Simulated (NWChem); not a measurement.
System: C2H7AlO; SMILES [CH3][Al]([CH3])[OH]

```xyz
11

Al     0.0480    -0.0045     0.0005
C     -0.9966    -1.6505    -0.0004
H     -0.3509    -2.5415    -0.0367
H     -1.6840    -1.6945    -0.8622
H     -1.6263    -1.7274     0.9025
C     -0.7557     1.7818     0.0002
H     -1.3599     1.9356    -0.9110
H     -0.0228     2.6025     0.0521
H     -1.4486     1.9002     0.8511
O      1.7484    -0.2125    -0.0005
H      2.3942     0.4954     0.0029
```
Atoms are numbered in this order, from 1.

All runs: NWChem. Pople sets run with spherical d functions. Geometry: optimised at PBE0/def2-SVP.

**Question.** Taking TPSS/6-311++G** as the yardstick, which of these has the fewest basis functions while keeping “highest occupied level (eV)” within 0.2 eV of it: TPSS/6-31+G*; TPSS/6-31G*; TPSS/6-311G**; TPSS/3-21G; TPSS/STO-3G?

**Answer.** TPSS/6-31+G*.
```tsv
level	basis functions	highest occupied level (eV)	relative time (rough)
TPSS/STO-3G	31	-2.49	1
TPSS/3-21G	54	-6.12	1
TPSS/6-31G*	74	-6.18	3
TPSS/6-31+G*	90	-6.43	4
TPSS/6-311G**	122	-6.41	6
TPSS/6-311++G**	145	-6.50	10
```

The yardstick is one finite set, not the basis-set limit.
